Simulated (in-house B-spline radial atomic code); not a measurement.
# Og¹⁰⁺: excited configurations

Aim: the energies of several excited configurations of Og¹⁰⁺ above a reference configuration, each from its own self-consistent run.

Program: in-house B-spline radial atomic code version 1. Level of theory: Dirac-Hartree-Fock, average of configuration, Fermi nucleus, basis-set limit. These are calculated values, not measurements, unless marked.

## 1. The system

* element: oganesson (Z = 118)
* charge: +10
* electrons: 108
* configuration: [Rn] 5f14 6d6 7s2
* Hamiltonian: Dirac-Coulomb
* nucleus: Fermi, rms radius 6.135 fm

The outer shells:

[Rn] 5f14 6d6 7s2
```
[Rn] core
5f [↑↓][↑↓][↑↓][↑↓][↑↓][↑↓][↑↓]
6d [↑↓][↑ ][↑ ][↑ ][↑ ]
7s [↑↓]
```

The boxes draw the filling by Hund's rule, which heavy ions in jj coupling don't follow; these runs average over all states of the configuration.

The configuration is taken from the isoelectronic series, and need not be the lowest at this charge.

Settings, as recorded:

```ini
Z = 118
electrons = 108.0
configuration = [Rn] 5f14 6d6 7s2
hamiltonian = dirac
method = hf
spin_polarised = False
nucleus = fermi
rms_radius = 6.1351936736526005
mass_number = 295
atomic_mass = 295.216178
speed_of_light = 137.035999084
```

The reference is known from an earlier run: -54779.667507 hartree in all. Up to eight levels, counted from the top:

| orbital | occupation | energy (eV) | <r> (bohr) |
| --- | --- | --- | --- |
| 6s1/2 | 2 | -386.18 | 0.8025 |
| 6p1/2 | 2 | -332.32 | 0.8391 |
| 5f5/2 | 6 | -321.60 | 0.6018 |
| 5f7/2 | 8 | -311.50 | 0.6151 |
| 6p3/2 | 4 | -250.41 | 1.024 |
| 6d3/2 | 2.4 | -181.72 | 1.160 |
| 6d5/2 | 3.6 | -173.61 | 1.214 |
| 7s1/2 | 2 | -152.93 | 1.552 |

## 2. Run with [Rn] 5f13 6d7 7s2

Settings: those of step 1 with these lines changed.

```diff
@@ -2,3 +2,3 @@
 electrons = 108.0
-configuration = [Rn] 5f14 6d6 7s2
+configuration = [Rn] 5f13 6d7 7s2
 hamiltonian = dirac
```

The program writes no log. Results of the run, from its result record (rounded, main fields):

```text
status: converged
iterations: 9
energy [hartree]: {"total": -54774.8072959, "kinetic": 83608.8092823, "nuclear": -156088.759175, "coulomb": 18446.5639711, "exact_exchange": -741.421374216}
breit [hartree]: {"gaunt": 109.8564, "retardation": -10.8568, "frequency_dependence": -3.19408}
qed [hartree]: {"uehling": -46.85012, "wichmann_kroll": 3.025899}
recoil [hartree]: 0.04426943
orbitals [hartree, bohr; first row names the columns]:
  - ["name", "occ", "eps", "<r>"]
  - ["1s1/2", 2.0, -8191.1525, 0.0088238]
  - ["2s1/2", 2.0, -1724.7082, 0.036121]
  - ["2p1/2", 2.0, -1687.6296, 0.027434]
  - ["2p3/2", 4.0, -1144.4742, 0.041968]
  - ["3s1/2", 2.0, -477.11845, 0.096757]
  - ["3p1/2", 2.0, -457.65158, 0.088794]
  - ["3p3/2", 4.0, -324.25742, 0.11463]
  - ["3d3/2", 4.0, -292.57395, 0.097518]
  - ["3d5/2", 6.0, -271.60019, 0.10429]
  - ["4s1/2", 2.0, -146.85891, 0.20793]
  - ["4p1/2", 2.0, -136.8999, 0.20277]
  - ["4p3/2", 4.0, -97.887454, 0.24843]
  - ["4d3/2", 4.0, -82.128523, 0.23939]
  - ["4d5/2", 6.0, -76.210375, 0.25111]
  - ["5s1/2", 2.0, -45.66478, 0.40925]
  - ["5p1/2", 2.0, -40.945515, 0.41341]
  - ["5p3/2", 4.0, -29.36917, 0.49822]
  - ["4f5/2", 6.0, -55.658394, 0.23022]
  - ["4f7/2", 8.0, -53.908085, 0.23563]
  - ["5d3/2", 4.0, -22.329369, 0.5205]
  - ["5d5/2", 6.0, -20.723447, 0.54405]
  - ["6s1/2", 2.0, -14.424501, 0.79833]
  - ["6p1/2", 2.0, -12.437085, 0.83415]
  - ["6p3/2", 4.0, -9.3733874, 1.0162]
  - ["5f5/2", 5.5714, -12.147319, 0.59712]
  - ["5f7/2", 7.4286, -11.770779, 0.60999]
  - ["6d3/2", 2.8, -6.7888018, 1.1465]
  - ["6d5/2", 4.2, -6.4777902, 1.2003]
  - ["7s1/2", 2.0, -5.6780602, 1.5389]
sum_r [bohr^k]: {"-1": 1324.359, "1": 45.20533, "2": 36.50038}
energy_minus_base [hartree]: 4.86021079
```

Run time: 1.1 s. Hardware: 1 thread, shared host.

energy_minus_base is the energy less that of the reference run.

Radial density 4πr²n(r) and radial functions P(r) = rR(r):

| r (bohr) | 4πr²n | 5f7/2 | 6d5/2 |
| --- | --- | --- | --- |
| 0.00123 | 125.5 | 0.0000 | 0.0000 |
| 0.00192 | 171.7 | 0.0000 | 0.0002 |
| 0.00298 | 212.8 | 0.0000 | 0.0006 |
| 0.00463 | 231.3 | 0.0000 | 0.0019 |
| 0.00720 | 214.9 | 0.0002 | 0.0061 |
| 0.0112 | 187.4 | 0.0011 | 0.0186 |
| 0.0174 | 204.3 | 0.0051 | 0.0520 |
| 0.0271 | 241.6 | 0.0224 | 0.1272 |
| 0.0421 | 209.9 | 0.0846 | 0.2475 |
| 0.0654 | 228.1 | 0.2624 | 0.3183 |
| 0.102 | 224.5 | 0.6066 | 0.1042 |
| 0.158 | 182.6 | 0.8532 | -0.3492 |
| 0.246 | 160.8 | 0.3321 | -0.2386 |
| 0.382 | 84.44 | -0.9333 | 0.5338 |
| 0.593 | 66.26 | -1.4328 | 0.2127 |
| 0.923 | 28.32 | -0.7364 | -0.9471 |
| 1.43 | 9.973 | -0.1419 | -0.9006 |
| 2.23 | 0.8293 | -0.0074 | -0.2197 |
| 3.47 | 0.004068 | -0.0001 | -0.0102 |
| 5.39 | 2.028e-07 | 0.0000 | 0.0000 |

On the record's full grid the radial density has clear maxima near r = 0.0046, 0.027, 0.082, 0.20 bohr.

## 3. Configuration [Rn] 5f14 6d6 7s1 11d1

Settings: those of step 2 with these lines changed.

```diff
@@ -2,3 +2,3 @@
 electrons = 108.0
-configuration = [Rn] 5f13 6d7 7s2
+configuration = [Rn] 5f14 6d6 7s1 11d1
 hamiltonian = dirac
```

From the record:

```text
status: converged
iterations: 9
energy [hartree]: {"total": -54774.9240567, "kinetic": 83602.5415758, "nuclear": -156069.441751, "coulomb": 18434.0213283, "exact_exchange": -742.045210088}
breit [hartree]: {"gaunt": 109.835, "retardation": -10.85371, "frequency_dependence": -3.193796}
qed [hartree]: {"uehling": -46.84273, "wichmann_kroll": 3.02547}
recoil [hartree]: 0.04426336
orbitals [hartree, bohr; first row names the columns]:
  - ["name", "occ", "eps", "<r>"]
  - ["1s1/2", 2.0, -8191.2699, 0.0088238]
  - ["2s1/2", 2.0, -1724.7837, 0.03612]
  - ["2p1/2", 2.0, -1687.7186, 0.027433]
  - ["2p3/2", 4.0, -1144.5437, 0.041967]
  - ["3s1/2", 2.0, -477.14641, 0.096757]
  - ["3p1/2", 2.0, -457.68657, 0.088792]
  - ["3p3/2", 4.0, -324.28787, 0.11463]
  - ["3d3/2", 4.0, -292.60902, 0.097518]
  - ["3d5/2", 6.0, -271.63284, 0.10429]
  - ["4s1/2", 2.0, -146.89724, 0.20795]
  - ["4p1/2", 2.0, -136.94094, 0.20279]
  - ["4p3/2", 4.0, -97.938614, 0.24846]
  - ["4d3/2", 4.0, -82.178385, 0.23945]
  - ["4d5/2", 6.0, -76.262428, 0.25118]
  - ["5s1/2", 2.0, -45.750429, 0.40972]
  - ["5p1/2", 2.0, -41.041873, 0.41391]
  - ["5p3/2", 4.0, -29.506784, 0.49925]
  - ["4f5/2", 6.0, -55.710797, 0.23004]
  - ["4f7/2", 8.0, -53.961315, 0.23545]
  - ["5d3/2", 4.0, -22.494594, 0.52211]
  - ["5d5/2", 6.0, -20.899451, 0.54593]
  - ["6s1/2", 2.0, -14.669731, 0.80348]
  - ["6p1/2", 2.0, -12.698732, 0.83768]
  - ["6p3/2", 4.0, -9.6678852, 1.0185]
  - ["5f5/2", 6.0, -12.320294, 0.60133]
  - ["5f7/2", 8.0, -11.94873, 0.61459]
  - ["6d3/2", 2.4, -7.1320821, 1.1499]
  - ["6d5/2", 3.6, -6.8260798, 1.2023]
  - ["7s1/2", 1.0, -6.0425563, 1.5314]
  - ["11d3/2", 0.4, -0.87086584, 9.2582]
  - ["11d5/2", 0.6, -0.85876584, 9.3917]
sum_r [bohr^k]: {"-1": 1324.195, "1": 52.54891, "2": 130.0544}
energy_minus_base [hartree]: 4.7434499
```

Run time: 1.3 s. Hardware: 1 thread, shared host.

## 4. Configuration [Rn] 5f13 6d6 7s2 7p1

Settings: those of step 3 with these lines changed.

```diff
@@ -2,3 +2,3 @@
 electrons = 108.0
-configuration = [Rn] 5f14 6d6 7s1 11d1
+configuration = [Rn] 5f13 6d6 7s2 7p1
 hamiltonian = dirac
```

From the record:

```text
status: converged
iterations: 9
energy [hartree]: {"total": -54772.8204514, "kinetic": 83608.683106, "nuclear": -156063.669506, "coulomb": 18422.7881185, "exact_exchange": -740.622169924}
breit [hartree]: {"gaunt": 109.8603, "retardation": -10.85712, "frequency_dependence": -3.194652}
qed [hartree]: {"uehling": -46.85151, "wichmann_kroll": 3.025999}
recoil [hartree]: 0.04426629
orbitals [hartree, bohr; first row names the columns]:
  - ["name", "occ", "eps", "<r>"]
  - ["1s1/2", 2.0, -8191.3771, 0.0088238]
  - ["2s1/2", 2.0, -1724.9462, 0.036121]
  - ["2p1/2", 2.0, -1687.8659, 0.027434]
  - ["2p3/2", 4.0, -1144.7129, 0.041968]
  - ["3s1/2", 2.0, -477.35371, 0.096756]
  - ["3p1/2", 2.0, -457.88765, 0.088793]
  - ["3p3/2", 4.0, -324.49152, 0.11463]
  - ["3d3/2", 4.0, -292.8083, 0.097518]
  - ["3d5/2", 6.0, -271.83412, 0.10429]
  - ["4s1/2", 2.0, -147.08843, 0.20792]
  - ["4p1/2", 2.0, -137.12922, 0.20277]
  - ["4p3/2", 4.0, -98.115833, 0.24842]
  - ["4d3/2", 4.0, -82.35466, 0.23939]
  - ["4d5/2", 6.0, -76.436252, 0.25111]
  - ["5s1/2", 2.0, -45.886014, 0.40921]
  - ["5p1/2", 2.0, -41.165264, 0.41337]
  - ["5p3/2", 4.0, -29.587284, 0.49815]
  - ["4f5/2", 6.0, -55.885978, 0.23021]
  - ["4f7/2", 8.0, -54.135496, 0.23562]
  - ["5d3/2", 4.0, -22.543361, 0.52042]
  - ["5d5/2", 6.0, -20.936572, 0.54392]
  - ["6s1/2", 2.0, -14.621516, 0.79619]
  - ["6p1/2", 2.0, -12.619903, 0.83107]
  - ["6p3/2", 4.0, -9.5232477, 1.0111]
  - ["5f5/2", 5.5714, -12.35907, 0.5963]
  - ["5f7/2", 7.4286, -11.98209, 0.60912]
  - ["6d3/2", 2.4, -6.943981, 1.1395]
  - ["6d5/2", 3.6, -6.6246448, 1.1915]
  - ["7s1/2", 2.0, -5.8049699, 1.5301]
  - ["7p1/2", 0.33333, -5.1549066, 1.6354]
  - ["7p3/2", 0.66667, -4.3090686, 1.9257]
sum_r [bohr^k]: {"-1": 1324.147, "1": 45.74602, "2": 38.38634}
energy_minus_base [hartree]: 6.84705525
```

It took 1.2 s on 1 thread, shared host.

## 5. Configuration [Rn] 5f14 6d6 7s1 7f1

Settings: those of step 4 with these lines changed.

```diff
@@ -2,3 +2,3 @@
 electrons = 108.0
-configuration = [Rn] 5f13 6d6 7s2 7p1
+configuration = [Rn] 5f14 6d6 7s1 7f1
 hamiltonian = dirac
```

From the record:

```text
status: converged
iterations: 9
energy [hartree]: {"total": -54776.4463504, "kinetic": 83603.8954281, "nuclear": -156099.125292, "coulomb": 18460.8845028, "exact_exchange": -742.100988924}
breit [hartree]: {"gaunt": 109.8343, "retardation": -10.85361, "frequency_dependence": -3.193743}
qed [hartree]: {"uehling": -46.8426, "wichmann_kroll": 3.025462}
recoil [hartree]: 0.04426552
orbitals [hartree, bohr; first row names the columns]:
  - ["name", "occ", "eps", "<r>"]
  - ["1s1/2", 2.0, -8191.0175, 0.0088238]
  - ["2s1/2", 2.0, -1724.5296, 0.03612]
  - ["2p1/2", 2.0, -1687.4649, 0.027433]
  - ["2p3/2", 4.0, -1144.2891, 0.041967]
  - ["3s1/2", 2.0, -476.89015, 0.096757]
  - ["3p1/2", 2.0, -457.43051, 0.088792]
  - ["3p3/2", 4.0, -324.03175, 0.11463]
  - ["3d3/2", 4.0, -292.35304, 0.097518]
  - ["3d5/2", 6.0, -271.37678, 0.10429]
  - ["4s1/2", 2.0, -146.64223, 0.20795]
  - ["4p1/2", 2.0, -136.68592, 0.2028]
  - ["4p3/2", 4.0, -97.684385, 0.24847]
  - ["4d3/2", 4.0, -81.924043, 0.23945]
  - ["4d5/2", 6.0, -76.00825, 0.25118]
  - ["5s1/2", 2.0, -45.498663, 0.40974]
  - ["5p1/2", 2.0, -40.790356, 0.41393]
  - ["5p3/2", 4.0, -29.256715, 0.49928]
  - ["4f5/2", 6.0, -55.456451, 0.23004]
  - ["4f7/2", 8.0, -53.707047, 0.23545]
  - ["5d3/2", 4.0, -22.245085, 0.52216]
  - ["5d5/2", 6.0, -20.650271, 0.54599]
  - ["6s1/2", 2.0, -14.424433, 0.80378]
  - ["6p1/2", 2.0, -12.454645, 0.83811]
  - ["6p3/2", 4.0, -9.428976, 1.0194]
  - ["5f5/2", 6.0, -12.072602, 0.60147]
  - ["5f7/2", 8.0, -11.701243, 0.61475]
  - ["6d3/2", 2.4, -6.8983785, 1.1517]
  - ["6d5/2", 3.6, -6.5938845, 1.2044]
  - ["7s1/2", 1.0, -5.8195795, 1.5357]
  - ["7f5/2", 0.42857, -2.3967166, 2.9761]
  - ["7f7/2", 0.57143, -2.378963, 3.005]
sum_r [bohr^k]: {"-1": 1324.447, "1": 46.22815, "2": 42.97595}
energy_minus_base [hartree]: 3.22115625
```

It took 1.2 s on 1 thread, shared host.

## 6. Configuration [Rn] 5f14 6d5 7s2 11p1

Settings: those of step 5 with these lines changed.

```diff
@@ -2,3 +2,3 @@
 electrons = 108.0
-configuration = [Rn] 5f14 6d6 7s1 7f1
+configuration = [Rn] 5f14 6d5 7s2 11p1
 hamiltonian = dirac
```

From the record:

```text
status: converged
iterations: 9
energy [hartree]: {"total": -54774.1942574, "kinetic": 83606.5306191, "nuclear": -156059.569475, "coulomb": 18420.8024157, "exact_exchange": -741.957816916}
breit [hartree]: {"gaunt": 109.8402, "retardation": -10.854, "frequency_dependence": -3.193501}
qed [hartree]: {"uehling": -46.84987, "wichmann_kroll": 3.025882}
recoil [hartree]: 0.04426316
orbitals [hartree, bohr; first row names the columns]:
  - ["name", "occ", "eps", "<r>"]
  - ["1s1/2", 2.0, -8191.3974, 0.0088238]
  - ["2s1/2", 2.0, -1724.9298, 0.03612]
  - ["2p1/2", 2.0, -1687.859, 0.027433]
  - ["2p3/2", 4.0, -1144.6877, 0.041967]
  - ["3s1/2", 2.0, -477.28933, 0.096755]
  - ["3p1/2", 2.0, -457.82719, 0.088792]
  - ["3p3/2", 4.0, -324.42672, 0.11463]
  - ["3d3/2", 4.0, -292.7485, 0.097517]
  - ["3d5/2", 6.0, -271.77182, 0.10429]
  - ["4s1/2", 2.0, -147.0346, 0.20794]
  - ["4p1/2", 2.0, -137.07457, 0.20279]
  - ["4p3/2", 4.0, -98.071936, 0.24846]
  - ["4d3/2", 4.0, -82.309454, 0.23945]
  - ["4d5/2", 6.0, -76.393315, 0.25117]
  - ["5s1/2", 2.0, -45.881806, 0.40963]
  - ["5p1/2", 2.0, -41.166564, 0.41391]
  - ["5p3/2", 4.0, -29.632151, 0.49927]
  - ["4f5/2", 6.0, -55.843346, 0.23003]
  - ["4f7/2", 8.0, -54.093715, 0.23544]
  - ["5d3/2", 4.0, -22.61571, 0.52207]
  - ["5d5/2", 6.0, -21.020419, 0.54585]
  - ["6s1/2", 2.0, -14.786559, 0.79997]
  - ["6p1/2", 2.0, -12.790509, 0.83547]
  - ["6p3/2", 4.0, -9.7389851, 1.017]
  - ["5f5/2", 6.0, -12.439976, 0.60059]
  - ["5f7/2", 8.0, -12.068237, 0.61381]
  - ["6d3/2", 2.0, -7.2098648, 1.1456]
  - ["6d5/2", 3.0, -6.9025271, 1.1973]
  - ["7s1/2", 2.0, -6.0589134, 1.526]
  - ["11p1/2", 0.33333, -1.0440244, 7.8619]
  - ["11p3/2", 0.66667, -0.97252827, 8.4431]
sum_r [bohr^k]: {"-1": 1324.112, "1": 51.74678, "2": 109.4801}
energy_minus_base [hartree]: 5.47324929
```

Wall time 1.3 s (1 thread, shared host).

## 7. Run with [Rn] 5f14 6d6 7s1 10d1

Settings: those of step 6 with these lines changed.

```diff
@@ -2,3 +2,3 @@
 electrons = 108.0
-configuration = [Rn] 5f14 6d5 7s2 11p1
+configuration = [Rn] 5f14 6d6 7s1 10d1
 hamiltonian = dirac
```

From the record:

```text
status: converged
iterations: 9
energy [hartree]: {"total": -54775.1768062, "kinetic": 83602.7874421, "nuclear": -156074.032813, "coulomb": 18438.1186523, "exact_exchange": -742.050087266}
breit [hartree]: {"gaunt": 109.8351, "retardation": -10.85373, "frequency_dependence": -3.193795}
qed [hartree]: {"uehling": -46.84271, "wichmann_kroll": 3.025469}
recoil [hartree]: 0.04426375
orbitals [hartree, bohr; first row names the columns]:
  - ["name", "occ", "eps", "<r>"]
  - ["1s1/2", 2.0, -8191.2309, 0.0088238]
  - ["2s1/2", 2.0, -1724.7447, 0.03612]
  - ["2p1/2", 2.0, -1687.6795, 0.027433]
  - ["2p3/2", 4.0, -1144.5047, 0.041967]
  - ["3s1/2", 2.0, -477.1076, 0.096757]
  - ["3p1/2", 2.0, -457.64774, 0.088792]
  - ["3p3/2", 4.0, -324.2491, 0.11463]
  - ["3d3/2", 4.0, -292.57022, 0.097518]
  - ["3d5/2", 6.0, -271.59406, 0.10429]
  - ["4s1/2", 2.0, -146.85865, 0.20795]
  - ["4p1/2", 2.0, -136.90235, 0.20279]
  - ["4p3/2", 4.0, -97.900084, 0.24846]
  - ["4d3/2", 4.0, -82.139862, 0.23945]
  - ["4d5/2", 6.0, -76.223922, 0.25118]
  - ["5s1/2", 2.0, -45.712159, 0.40972]
  - ["5p1/2", 2.0, -41.003628, 0.41391]
  - ["5p3/2", 4.0, -29.468642, 0.49925]
  - ["4f5/2", 6.0, -55.672243, 0.23004]
  - ["4f7/2", 8.0, -53.922769, 0.23545]
  - ["5d3/2", 4.0, -22.456509, 0.52211]
  - ["5d5/2", 6.0, -20.861402, 0.54594]
  - ["6s1/2", 2.0, -14.632192, 0.8035]
  - ["6p1/2", 2.0, -12.661322, 0.83771]
  - ["6p3/2", 4.0, -9.6308629, 1.0185]
  - ["5f5/2", 6.0, -12.282315, 0.60134]
  - ["5f7/2", 8.0, -11.910771, 0.61461]
  - ["6d3/2", 2.4, -7.0954012, 1.15]
  - ["6d5/2", 3.6, -6.7895314, 1.2024]
  - ["7s1/2", 1.0, -6.0070047, 1.5318]
  - ["10d3/2", 0.4, -1.1270704, 7.1122]
  - ["10d5/2", 0.6, -1.1092428, 7.23]
sum_r [bohr^k]: {"-1": 1324.234, "1": 50.39552, "2": 90.37736}
energy_minus_base [hartree]: 4.49070045
```

It took 1.3 s on 1 thread, shared host.

## 8. All configurations in order

| net move | configuration | energy above the reference (eV) | largest <r> (bohr) |
| --- | --- | --- | --- |
| 7s → 7f | [Rn] 5f14 6d6 7s1 7f1 | 87.652 | 3.01 |
| 7s → 10d | [Rn] 5f14 6d6 7s1 10d1 | 122.20 | 7.23 |
| 7s → 11d | [Rn] 5f14 6d6 7s1 11d1 | 129.08 | 9.39 |
| 5f → 6d | [Rn] 5f13 6d7 7s2 | 132.25 | 1.54 |
| 6d → 11p | [Rn] 5f14 6d5 7s2 11p1 | 148.93 | 8.44 |
| 5f → 7p | [Rn] 5f13 6d6 7s2 7p1 | 186.32 | 1.93 |

Quantum defects of the promoted electron, δ = n − ζ/√(−2ε) with ζ = 11 and ε its orbital energy in hartree:

| promotion | δ |
| --- | --- |
| 7s → 10d | 2.638 |
| 7s → 11d | 2.630 |
| 6d → 11p | 3.208 |

What this shows: The energies run from 87.652 eV (7s → 7f) to 186.32 eV (5f → 7p). 1 of them lies more than 2 % above the ionisation threshold that Koopmans' theorem gives (152.93 eV), where such states can decay by emitting an electron. Of those tabulated, the defect is largest for 11p (3.21) and least for 11d (2.63): low angular momentum penetrates the core, high angular momentum stays outside it. Two partly filled shells share a symmetry and can mix in the average, which may lower the energy, for: 7s → 10d; 7s → 11d. These are averages over configurations, without correlation, not spectroscopic levels.
